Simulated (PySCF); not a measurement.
# C3H4ClF3O: a tour of settings, part 2 of 2

PySCF 2.14.0. Atoms count from 0. The steps go on from the part before.

**5. Spin-spin couplings: revPBE/def2-SVPD**

Job settings and geometry (Å):

```
{"job": {"kind": "j", "xc": "revPBE", "basis": "def2-SVPD", "scf": {"max_cycle": 54}}, "charge": 0, "multiplicity": 1}
F      2.094829    -1.082128    -0.591633
C      1.772393     0.211278    -0.407586
F      2.431252     0.915082    -1.314023
F      2.294540     0.528611     0.795923
O      0.481526     0.458220    -0.498572
C     -0.348826    -0.251513     0.436243
C     -1.788986     0.129306     0.154982
Cl    -2.340492    -0.589050    -1.378121
H     -0.198563    -1.329584     0.314637
H     -0.077909     0.045478     1.456631
H     -2.436823    -0.246530     0.945396
H     -1.881744     1.210145     0.060098
```

Level: revPBE/def2-SVPD indirect spin-spin coupling, non-relativistic, gas phase.

Standard output:

```text
final grid: 112880 points
cycle   1  E = -950.8044900812  dE =  1.126e+00  |g| = 9.751e-01  |ddm| = 4.508e+00
cycle   2  E = -950.4339445411  dE =  3.705e-01  |g| = 1.805e+00  |ddm| = 2.334e+00
cycle   3  E = -950.9677391287  dE = -5.338e-01  |g| = 7.434e-02  |ddm| = 1.525e+00
cycle   4  E = -950.9682940001  dE = -5.549e-04  |g| = 6.154e-02  |ddm| = 1.677e-01
cycle   5  E = -950.9689302901  dE = -6.363e-04  |g| = 1.886e-02  |ddm| = 6.383e-02
cycle   6  E = -950.9689939214  dE = -6.363e-05  |g| = 3.043e-03  |ddm| = 2.034e-02
cycle   7  E = -950.9689960913  dE = -2.170e-06  |g| = 8.096e-04  |ddm| = 5.628e-03
cycle   8  E = -950.9689962295  dE = -1.382e-07  |g| = 3.059e-04  |ddm| = 1.310e-03
cycle   9  E = -950.9689962477  dE = -1.817e-08  |g| = 8.360e-05  |ddm| = 4.132e-04
cycle  10  E = -950.9689962492  dE = -1.556e-09  |g| = 1.434e-05  |ddm| = 1.423e-04
cycle  11  E = -950.9689962492  dE = -3.160e-11  |g| = 7.760e-06  |ddm| = 2.653e-05
converged SCF energy = -950.9689962492

Indirect spin-spin couplings (Hz)
  i      j    bonds     total        FC       PSO       DSO        SD
  0 F    1 C    1   -462.787  -439.675   -29.550     1.704     4.734
  0 F    2 F    2    209.056   241.969   -60.787    -0.143    28.018
  0 F    3 F    2    237.676   303.132   -95.478     0.036    29.985
  0 F    4 O    2     -9.635   -14.987     7.981    -0.010    -2.619
  0 F    5 C    3      8.315     9.043    -0.770     0.127    -0.085
  0 F    6 C    4     -0.160    -0.082     0.130    -0.159    -0.049
  0 F    8 H    4      1.596     1.609    -1.483     1.784    -0.314
  0 F    9 H    4      2.114     2.036     0.740    -0.414    -0.248
  0 F   10 H    5     -0.245     0.119     0.476    -0.822    -0.019
  0 F   11 H    5      1.124     1.489     0.646    -1.060     0.048
  1 C    2 F    1   -415.571  -388.355   -32.942     1.685     4.041
  1 C    3 F    1   -458.884  -436.791   -28.736     1.697     4.946
  1 C    4 O    1     14.609    10.615     4.271    -0.277         -
  1 C    5 C    2     -1.896    -1.822    -0.155     0.081         -
  1 C    6 C    3      9.639     9.612     0.062    -0.035         -
  1 C    8 H    3      1.193     1.184    -0.297     0.306         -
  1 C    9 H    3      0.976     0.987    -0.264     0.252         -
  1 C   10 H    4      1.988     2.019     0.219    -0.249         -
  2 F    3 F    2    216.811   249.880   -61.283    -0.141    28.354
  2 F    4 O    2   -110.111  -116.693     7.092    -0.059    -0.451
  2 F    5 C    3      6.865     5.931     0.473    -0.419     0.881
  2 F    6 C    4     -0.894    -1.006     0.222    -0.218     0.109
  2 F    8 H    4     -1.035    -0.041     0.620    -1.498    -0.115
  2 F    9 H    4     -1.029    -0.066     0.683    -1.529    -0.117
  2 F   10 H    5      2.274     2.545     0.857    -1.192     0.064
  2 F   11 H    5      0.457     0.669     0.313    -0.505    -0.020
  3 F    4 O    2    -11.368   -16.628     7.984    -0.010    -2.714
  3 F    5 C    3      6.459     7.147    -0.732     0.121    -0.077
  3 F    6 C    4     -0.350    -0.248     0.071    -0.150    -0.022
  3 F    8 H    4      2.337     2.191     0.656    -0.266    -0.245
  3 F    9 H    4      1.621     1.686    -1.365     1.601    -0.302
  3 F   10 H    5     -0.309     0.016     0.373    -0.673    -0.026
  3 F   11 H    5     -0.230     0.084     0.146    -0.411    -0.049
  4 O    5 C    1     27.479    28.777    -1.112    -0.186         -
  4 O    6 C    2    -14.758   -14.812     0.106    -0.052         -
  4 O    8 H    2     -2.286    -1.812    -0.419    -0.055         -
  4 O    9 H    2     -2.519    -2.072    -0.405    -0.042         -
  4 O   10 H    3    -12.977   -13.038    -0.107     0.168         -
  4 O   11 H    3     -4.670    -4.426    -0.035    -0.209         -
  5 C    6 C    1     82.971    83.846    -1.156     0.281         -
  5 C    8 H    1    185.351   184.422    -0.309     1.238         -
  5 C    9 H    1    178.068   177.092    -0.212     1.188         -
  5 C   10 H    2      2.519     2.531    -0.052     0.040         -
  5 C   11 H    2     -7.877    -7.792    -0.127     0.042         -
  6 C    8 H    2     -8.202    -8.137    -0.113     0.048         -
  6 C    9 H    2      1.262     1.220     0.008     0.034         -
  6 C   10 H    1    182.895   181.847     0.054     0.994         -
  6 C   11 H    1    183.586   182.582    -0.035     1.040         -
  8 H    9 H    2    -11.564   -11.355     1.177    -1.386         -
  8 H   10 H    3      1.045     0.932     0.331    -0.218         -
  8 H   11 H    3      7.229     7.945     1.744    -2.460         -
  9 H   10 H    3      1.959     1.686    -0.016     0.289         -
  9 H   11 H    3      1.285     1.198     0.336    -0.249         -
 10 H   11 H    2    -11.890   -11.676     1.832    -2.046         -
```

Wall time 18 s (1 thread of AMD EPYC 9R45, shared host); peak memory 0.68 GiB.

The cap on cycles was not reached: the SCF converged in 11 cycles.

This basis has no tight s functions, so the Fermi-contact terms are rough.

Key values: J(F0,C1) -445.7 Hz, J(F0,F2) 221.2 Hz, J(C6,H10) 183.2 Hz (means over like pairs).

**6. Ultraviolet spectrum: BHandHLYP/MINI**

Settings changed since step 5:

```diff
@@ -1,2 +1,2 @@
-{"job": {"kind": "j", "xc": "revPBE", "basis": "def2-SVPD", "scf": {"max_cycle": 54}}, "charge": 0, "multiplicity": 1}
+{"job": {"kind": "uv", "xc": "BHandHLYP", "basis": "MINI", "nstates": 6, "ntriplets": 5, "tda": false, "scf": {"aux": "cc-pvdz-ri", "max_cycle": 80}}, "charge": 0, "multiplicity": 1}
 F      2.094829    -1.082128    -0.591633
```

Method: TDDFT BHandHLYP/MINI, vertical, gas phase, core orbitals frozen in the response.

Standard output:

```text
final grid: 112880 points
cycle   1  E = -945.5565030905  dE =  1.490e+00  |g| = 7.991e-01  |ddm| = 5.058e+00
cycle   2  E = -945.7202362029  dE = -1.637e-01  |g| = 4.521e-01  |ddm| = 1.944e+00
cycle   3  E = -945.7815748791  dE = -6.134e-02  |g| = 2.922e-02  |ddm| = 6.776e-01
cycle   4  E = -945.7818832774  dE = -3.084e-04  |g| = 1.304e-02  |ddm| = 7.112e-02
cycle   5  E = -945.7819476235  dE = -6.435e-05  |g| = 1.424e-03  |ddm| = 2.806e-02
cycle   6  E = -945.7819484219  dE = -7.984e-07  |g| = 4.570e-04  |ddm| = 3.457e-03
cycle   7  E = -945.7819484995  dE = -7.755e-08  |g| = 6.729e-05  |ddm| = 9.703e-04
cycle   8  E = -945.7819485014  dE = -1.941e-09  |g| = 2.405e-05  |ddm| = 1.802e-04
cycle   9  E = -945.7819485016  dE = -1.933e-10  |g| = 2.472e-06  |ddm| = 4.413e-05
converged SCF energy = -945.7819485016

Static polarisability (au): isotropic 28.628, principal 21.743 28.842 35.298

Singlet excitations
state   eV       nm        f      main configurations
  1   7.8301    158.3   0.00044   H->L 0.99
  2   7.9491    156.0   0.00010   H-1->L 0.99
  3  10.7957    114.8   0.01428   H-2->L+1 0.49, H-2->L 0.42
  4  11.5888    107.0   0.03761   H-2->L 0.54, H-2->L+1 0.36
  5  11.8841    104.3   0.03047   H-3->L 0.43, H-1->L+1 0.22, H-3->L+1 0.21
  6  12.1172    102.3   0.01916   H-1->L+1 0.48, H->L+1 0.28, H-3->L 0.19

Triplet excitations (Tamm-Dancoff, eV): 6.9427 7.0606 9.2980 9.8087 11.0179
```

Wall time 3.3 s (1 thread of AMD EPYC 9R45, shared host).

It converged, yet the result is unsound: the fitting basis cc-pvdz-ri is not made for Coulomb and exchange fitting here; the basis MINI is minimal. Its HOMO lies at -10.72 eV, against -10.60 eV in step 2 (wB97X-D/IGLO-II), a different level, so the two don't compare directly.

**7. Side by side: NMR shifts**

Isotropic shieldings (ppm) of some atoms, chosen among heavy atoms and hydrogens apart, means over like atoms, with basis size and wall time:

```
                        run    C1     C5     C6     H8    H10     F0     O4  functions   time
            wB97X-D/IGLO-II  58.2  115.6  141.4  27.93  28.42  253.3  227.2        213   19 s
HCTH407/pcSseg-1 in acetone  51.8  108.0  131.5  27.01  27.44  243.1  212.3        163  7.2 s
```

**8. Run by run: spin-spin couplings**

Couplings (Hz), each a mean over the pairs like the one named, with basis size and wall time:

```
                        run   F0–C1  C6–H10  C5–H8  F0–F2  C5–C6  F0–O4  O4–C5  functions  time
KT2/aug-pcSseg-1 in acetone  -238.8   169.5  161.4   26.4   48.0  -10.1   12.1        251  18 s
           revPBE/def2-SVPD  -445.7   183.2  181.7  221.2   83.0  -43.7   27.5        211  18 s
```

**9. Results**

This closing draws on all 2 parts.

| quantity | value |
| --- | --- |
| ¹³C shifts against TMS (wB97X-D/IGLO-II) | 131.0, 73.6, 47.8 ppm |
| ¹H shifts against TMS (wB97X-D/IGLO-II, means over atoms taken as alike) | 4.31, 3.82 ppm |
| ¹⁹F shifts against CFCl3 (wB97X-D/IGLO-II, means over atoms taken as alike) | -63.1 ppm |
| ¹⁷O shifts against H2O (wB97X-D/IGLO-II) | 106.9 ppm |
| shieldings of Cl (wB97X-D/IGLO-II) | Cl7 852.1 ppm |
| potential on the surface of density 0.002 e/bohr³, 1st and 99th percentile | -0.79 V and 1.60 V |
| largest coupling of the table (KT2/aug-pcSseg-1) | ¹J(F,C) F0–C1, -238.8 Hz (mean over like pairs) |
| range of the shielding of O4 | 212.3 to 227.2 ppm |
| range of J(F0,C1), mean over like pairs | -445.7 to -238.8 Hz |
| property runs in this session | 5, of which 0 failed and 1 gave unsound results |

What this shows: Single values in the summary come from the first sound run of each kind (wB97X-D/IGLO-II; KT2/aug-pcSseg-1), which need not be the best level. At wB97X-D/IGLO-II: The largest span, 440 ppm, is at Cl7, where the paramagnetic term is -294 ppm. Of the pairs tabulated at KT2/aug-pcSseg-1, F0–C1 (mean over like pairs) couples most strongly (-238.8 Hz; Fermi contact -212.5 Hz). Couplings across rotatable bonds belong to this one conformer; where others are populated, the observed values are averages, and the simulated multiplets take (2 J gauche + J anti)/3 across rotating chain bonds. Density functionals describe couplings to fluorine poorly, F–F couplings above all, so those rows are rough. In ppm, O4 moves most: its shielding spreads over 14.9 ppm, from 212.3 (HCTH407/pcSseg-1 in acetone) to 227.2 (wB97X-D/IGLO-II). The coupling F0–C1, as a mean over pairs of its kind, runs from -445.7 Hz (revPBE/def2-SVPD) to -238.8 Hz (KT2/aug-pcSseg-1 in acetone). Couplings from bases without tight functions are rough.
